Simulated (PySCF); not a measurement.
# BBrF2 (SMILES FB(F)Br) at 6 levels

We compute a comparison of 6 runs (B3LYP/6-31G*, B2PLYP/aug-cc-pVDZ, B3LYP/aug-cc-pVDZ, CAM-B3LYP/aug-cc-pVDZ, revPBE/aug-cc-pVDZ, SCS-MP2/aug-cc-pVDZ) of BBrF2. Input form: a Python script.

The calculation is run with PySCF 2.14.0.

2 further runs of the same task are left out: 2 set aside as unsound or not needed.

### 1 Starting point

The species is BBrF2 (4 atoms), meant as a singlet with charge 0. As SMILES, `FB(F)Br`. Geometry: relaxed at PBE0-D4/def2-TZVP.

Bond lengths: F1–B2 1.309 Å, B2–F3 1.309 Å, B2–Br4 1.903 Å. Angles: F1–B2–F3 119.2°, F1–B2–Br4 120.4°, F3–B2–Br4 120.4°.

### 2 The energy at B3LYP/6-31G(d) (spherical functions) (run 1)

The input, calc.py:

```python
from pyscf import gto, dft

mol = gto.M(
    atom='''
F     -0.407519    -2.582292    -0.207624
B     -0.241772    -0.119676    -0.043029
F     -2.291142     1.246520    -0.272593
Br     2.940433     1.455448     0.523246
''',
    max_memory=1860,
    basis='6-31g*',
    verbose=4,
    unit='bohr',
    charge=0,
)

mf = dft.RKS(mol, xc='b3lyp')
mf.conv_tol = 1e-10
mf.grids.level = 5
mf.kernel()
if not mf.converged:
    mf = mf.newton().run(mf.mo_coeff, mf.mo_occ)

etot = mf.e_tot
print(f'total energy: {etot:.8f} hartree')
```

Command:

```
$ OMP_NUM_THREADS=1 python calc.py
```

The log of the run:

```text
PySCF version 2.14.0

[... 70 lines left out ...]
converged SCF energy = -2798.55678162925
total energy: -2798.55678163 hartree
```

Wall time 11 s (1 thread of Arm Neoverse V1, shared host); peak memory 0.38 GiB.

### 3 A single-point energy at B2PLYP/aug-cc-pVDZ (run 2)

The input, job.py:

```python
# FB(F)Br
from pyscf import gto, dft, mp

mol = gto.M(
    atom='''
F       -0.215650      -1.366490      -0.109870
B       -0.127940      -0.063330      -0.022770
F       -1.212420       0.659630      -0.144250
Br       1.556010       0.770190       0.276890
''',
    verbose=4,
    max_memory=1860,
    basis='aug-cc-pvdz',
    charge=0,
    spin=0,
)

calc0 = dft.RKS(mol, xc='0.53*HF + 0.47*B88, 0.73*LYP')
calc0.grids.level = 5
calc0.conv_tol = 1e-10
calc0.kernel()
if not calc0.converged:
    calc0 = calc0.newton().run(calc0.mo_coeff, calc0.mo_occ)

pt = mp.MP2(calc0, frozen=12).run()
e_tot = calc0.e_tot + 0.27 * pt.e_corr
print('PT2 part  %.8f' % (0.27 * pt.e_corr))
print('E = %.10f Eh' % e_tot)
```

Command:

```
$ OMP_NUM_THREADS=1 python job.py
```

The log of the run:

```text
PySCF version 2.14.0

[... 72 lines left out ...]
converged SCF energy = -2798.05879623071
[... 1 line left out ...]
******** <class 'pyscf.mp.mp2.RMP2'> ********
nocc = 17, nmo = 93
frozen orbitals 12
E(RMP2) = -2798.80820876232  E_corr = -0.749412531603533
E(SCS-RMP2) = -2798.77341581916  E_corr = -0.714619588443841
E_corr(same-spin) = -0.213087057092767
E_corr(oppo-spin) = -0.536325474510766
PT2 part  -0.20234138
E = -2798.2611376142 Eh
```

Wall time 19 s (1 thread of Arm Neoverse V1, shared host); peak memory 0.55 GiB.

Runs 3 to 5 aren't shown in full; the table further down has their settings and results.

### 4 The energy at SCS-MP2/aug-cc-pVDZ (run 6)

The input, input.py:

```python
# FB(F)Br
from pyscf import gto, mp

system = gto.M(
    atom=[
    ('F', (-0.215650, -1.366490, -0.109870)),
    ('B', (-0.127940, -0.063330, -0.022770)),
    ('F', (-1.212420, 0.659630, -0.144250)),
    ('Br', (1.556010, 0.770190, 0.276890)),
],
    max_memory=1860,
    verbose=4,
    basis='aug-cc-pvdz',
)

hf = system.RHF()
hf.conv_tol = 1e-10
hf.kernel()
if not hf.converged:
    hf = hf.newton().run(hf.mo_coeff, hf.mo_occ)

pt = mp.MP2(hf, frozen=12).run()
energy = hf.e_tot + 1.2 * pt.e_corr_os + pt.e_corr_ss / 3
print('E = %.10f Eh' % energy)
```

Command:

```
$ OMP_NUM_THREADS=1 python input.py
```

The log of the run:

```text
PySCF version 2.14.0

[... 60 lines left out ...]
converged SCF energy = -2796.13183391074
[... 1 line left out ...]
******** <class 'pyscf.mp.mp2.RMP2'> ********
nocc = 17, nmo = 93
frozen orbitals 12
E(RMP2) = -2796.75343943091  E_corr = -0.621605520176492
E(SCS-RMP2) = -2796.72564982354  E_corr = -0.593815912808731
E_corr(same-spin) = -0.175512359311222
E_corr(oppo-spin) = -0.446093160865269
E = -2796.7256498235 Eh
```

Wall time 3.9 s (1 thread of Arm Neoverse V1, shared host); peak memory 0.3 GiB.

### 5 Overview of the runs

| run | level | frozen core orbitals | integration grid | energy (Eh) | dipole moment (D) of the reference | HOMO energy (eV) | LUMO energy (eV) | wall time |
| --- | --- | --- | --- | --- | --- | --- | --- | --- |
| 1 | B3LYP/6-31G* (spherical functions) | – | 5 | -2798.556782 | 0.13 | -8.58 | -0.22 | 11 s |
| 2 | B2PLYP/aug-cc-pVDZ | 12 | 5 | -2798.261138 | 0.27 | -10.24 | 0.32 | 19 s |
| 3 | B3LYP/aug-cc-pVDZ | – | 5 | -2798.871794 | 0.25 | -8.82 | -0.78 | 17 s |
| 4 | CAM-B3LYP/aug-cc-pVDZ | – | 5 | -2798.909002 | 0.24 | -10.47 | 0.27 | 33 s |
| 5 | revPBE/aug-cc-pVDZ | – | 5 | -2798.542737 | 0.19 | -7.67 | -1.44 | 18 s |
| 6 | SCS-MP2/aug-cc-pVDZ | 12 | – | -2796.725650 | 0.24 | -12.22 | 1.26 | 3.9 s |

### 6 Summary of results

```
                                           quantity           value
                                run 6: total energy  -2796.72565 Eh
        run 6: dipole moment (Hartree–Fock density)          0.24 D
         run 6: HOMO energy (Hartree–Fock orbitals)       -12.22 eV
         run 6: LUMO energy (Hartree–Fock orbitals)         1.26 eV
       run 6: HOMO–LUMO gap (Hartree–Fock orbitals)        13.48 eV
run 6: correlation energy (12 core orbitals frozen)      -593.8 mEh
```

Over runs 1, 2, 3, 4, 5 the dipole moment (its size) runs from 0.13 D (B3LYP/6-31G*) to 0.27 D (B2PLYP/aug-cc-pVDZ). The two ends differ in method and basis. The two dipoles point in opposite directions. A double hybrid's value is that of its SCF part. Over runs 1, 2, 3, 4, 5 the HOMO–LUMO gap runs from 6.23 eV (revPBE/aug-cc-pVDZ) to 10.73 eV (CAM-B3LYP/aug-cc-pVDZ). Totals of different functionals can't be ranked against each other. All runs together took 1.7 min, the longest 33 s.
